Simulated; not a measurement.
**SiTe2: a single-point run**

Aim: a sound single-point run of SiTe2. The structure is shown as the input types it. The cell is built on a prototype (CdI2 type) and needn't be the phase found in nature.

Method: density functional or hybrid calculation with the settings of its input, plane waves (as first typed).

6 further runs of the same task are left out: 1 for a known fault of the program, 5 that didn't finish.

**1. The system as given**

It takes space group P-3m1 (No. 164, trigonal). The conventional cell has a = 3.783 Å, b = 3.783 Å, c = 6.759 Å, α = 90.00°, β = 90.00°, γ = 120.00°. Si (site symmetry -3m) has 6 Te at 2.71 Å as nearest neighbours. Te (site symmetry 3m) has 3 Si at 2.71 Å as nearest neighbours.

The input asks for a charge of +0.1 e on the cell.

As a file:

```xyz
3
Lattice="3.7829 0.0000 0.0000 -1.8914 3.2761 0.0000 0.0000 0.0000 6.7590" Properties=species:S:1:pos:R:3 pbc="T T T"
Si    0.0000    0.0000    0.0000
Te    0.0000    2.1840    1.6119
Te    1.8914    1.0920    5.1471
```

**2. Running it**

The input, input.yaml:

```yaml
crystal:
  lattice:
    - [3.7828591168, 0.0, 0.0]
    - [-1.8914295584, 3.276052094, 0.0]
    - [0.0, 0.0, 6.7589748434]
  atoms:
    - { symbol: Si, position: [0.0, 0.0, 0.0] }
    - { symbol: Te, position: [0.3333333333, 0.6666666667, 0.2384782037] }
    - { symbol: Te, position: [0.6666666667, 0.3333333333, 0.7615217963] }
kpoints:
  mp_grid: { grid: [6, 6, 4] }
hamiltonian:
  xc: pbe
scf:
  occupations: { method: fermi_dirac, width: 0.02 }
  n_extra_bands: 4
  max_iter: 90
output:
  forces: true
  stress: true
  eigenvalues: true
total_charge: 0.1
```

Run with:

```bash
dft run input.yaml --threads 4 --pin off --max-ram 3686MiB --backend cpu --events-out ev --progress --plain --runs-dir out
```

Output, shortened:

```text
Warning: RAYON_NUM_THREADS=4 ignored (pool sized by the plan → 4); use --threads N
scf.n_extra_bands = 4 over 18 filled bands (N_el = 35.9): the run solves 22 bands
[...]
Pseudopotentials: kind: paw
Pseudopotential: Si, paw, valence charge 4, recommended cutoff 420 eV (normal), Si.paw
Pseudopotential: Te, paw, valence charge 16, recommended cutoff 420 eV (normal), Te.paw
Functional definition: PBE
[...]
Crystal: 3 atoms, lattice volume = 83.763 Å³
Basis set: ecut = 420 eV, 1619 PW (Γ), exchange–correlation on 54×54×96 points (8 copies of the dense FFT grid, shifted against one another)
Bands: 22, of which v1, the nominal top of the filled ones, is band 18 counted from 1 (17 counted from 0)
Symmetry: 12 space group operations
Space group: P-3m1 (ITA 164), of the structure as read, at distance tolerance 4.4e-5 Å
k-points: 24 of 144
[...]
SCF iter   1: F=—  HF=-14596.437442 eV  |F-HF|=—  |Δ(HF+E_count)|=         —  Δρ=5.62e-3  dr2=2.56e-2  ethr=1.77e-3  ⟨swp⟩=7.2  Hψ=2745  notcnv=0
[...]
SCF iter   6: F=-14596.426411 eV  HF=-14596.426411 eV  |F-HF|=6.45e-8  |Δ(HF+E_count)|=   1.33e-6  Δρ=9.67e-6  dr2=8.94e-8  ethr=2.79e-10  ⟨swp⟩=7.2  Hψ=2604  notcnv=0
[...]
SCF converged after 6 iterations
Free energy (F): -14596.426411 eV
[...]
E sigma→0 (E₀):  -14596.425374 eV
Entropy (-TS):   -0.002075 eV (-0.692 meV/atom)
Fermi energy:    8.528581 eV
[...]
--- Forces (eV/Å), atoms counted from 1 ---
  atom   1  Si     0.00000000    -0.00000000     0.00000000
  atom   2  Te     0.00000000    -0.00000000     0.17511815
  atom   3  Te    -0.00000000     0.00000000    -0.17511815
[...]
--- Stress (GPa, compression-positive) ---
        0.561661      -0.000000       0.000000
        0.000000       0.561661       0.000000
       -0.000000       0.000000       2.293989
  P = ⅓ Tr σ = 1.1391 GPa (11.391 kbar)
--- Band table (eV; the first three rows and the last of 24) ---
  k-point 0: bands = ["-28.2025", "-28.2025", "-28.2021", "-28.2021", "-28.1494", "-28.1494", "-28.1464", "-28.1464", "-28.1340", "-28.1321", "-4.9974", "-2.9623", "1.8849", "7.7921", "7.9126", "7.9126", "8.4279", "8.4279", "9.5263", "11.7484", "11.8805", "11.8805"]
[...]
```

Wall time 0.97 s (4 threads of Arm Neoverse V1, shared host); peak memory 0.38 GiB.

**3. Checking the result**

The program finished normally. Convergence says nothing about whether the input makes sense.

Look at the input: total_charge is 0.1. The net charge is not the one intended, so the run treats another number of electrons.

Run again and compare: delete total_charge (the default then holds).

**4. A check with that setting changed**

Level of this run: DFT, PBE, plane waves, PAW.

Other changes include scf.max_iter.

Changes to input.yaml since step 2:

```diff
@@ -16,3 +16,2 @@
   n_extra_bands: 4
-  max_iter: 90
 output:
@@ -21,2 +20 @@
   eigenvalues: true
-total_charge: 0.1
```

Run with:

```bash
dft run input.yaml --threads 4 --pin off --max-ram 3686MiB --backend cpu --events-out ev --progress --plain --runs-dir out
```

The main lines of its log:

```text
[...]
Basis set: ecut = 420 eV, 1619 PW (Γ), exchange–correlation on 54×54×96 points (8 copies of the dense FFT grid, shifted against one another)
[...]
k-points: 24 of 144
[...]
SCF iter   1: F=—  HF=-14595.571460 eV  |F-HF|=—  |Δ(HF+E_count)|=         —  Δρ=2.06e-3  dr2=4.84e-3  ethr=1.77e-3  ⟨swp⟩=7.1  Hψ=2736  notcnv=0
preconditioner: auto → LDOS  [metal: Δε(μ)=0.045 eV  Ē_g=8.491 eV  σ=0.020 eV  W_gap=0.42  n_scr=22 (ndim 8)  ℏωp=16.2 eV  f_vac=0.023  D(μ)=2.90/eV (n_scr^D=22)  β→1.0]
SCF iter   2: F=—  HF=-14595.570766 eV  |F-HF|=—  |Δ(HF+E_count)|=   6.94e-4  Δρ=7.54e-4  dr2=6.47e-4  ethr=1.34e-5  ⟨swp⟩=2.1  Hψ=1251  notcnv=0
[...]
SCF iter   5: F=—  HF=-14595.570638 eV  |F-HF|=—  |Δ(HF+E_count)|=   4.94e-6  Δρ=3.82e-5  dr2=1.63e-6  ethr=1.97e-8  ⟨swp⟩=2.0  Hψ=963  notcnv=0
SCF iter   6: F=-14595.570637 eV  HF=-14595.570637 eV  |F-HF|=4.47e-8  |Δ(HF+E_count)|=   2.72e-7  Δρ=8.05e-6  dr2=4.51e-8  ethr=2.78e-10  ⟨swp⟩=4.2  Hψ=2401  notcnv=0
[...]
SCF converged after 6 iterations
Free energy (F): -14595.570637 eV
[...]
E sigma→0 (E₀):  -14595.568845 eV
[...]
Fermi energy:    8.579666 eV
[...]
  P = ⅓ Tr σ = 1.2659 GPa (12.659 kbar)
[...]
```

Wall time 0.88 s (4 threads of Arm Neoverse V1, shared host); peak memory 0.38 GiB.

| run | ending | energy change | pressure (GPa) | gap (eV) | force (eV/Å) | cycles | time |
| --- | --- | --- | --- | --- | --- | --- | --- |
| first try | converged | not comparable | 1.1 | 0.00 | 0.18 | 6 | 0.97 s |
| second try | converged | - | 1.3 | 0.00 | 0.13 | 6 | 0.88 s |

**5. Results**

| quantity | value |
| --- | --- |
| first try | converged, 6 SCF cycles |
| fault in the input | wrong charge |
| second try | converged, 6 SCF cycles |
| energy (zero set by the potentials) | -14595.5706 eV |
| pressure | 1.27 GPa |
| gap on the mesh | none (metal on this mesh) |
| largest force | 0.126 eV/Å |

Both runs converge, but their results differ; on mending, the largest force goes from 0.18 to 0.13 eV/Å. Only the second answers the question as it was meant. The largest force in the second run is 0.126 eV/Å, so the atoms are not at their relaxed places.
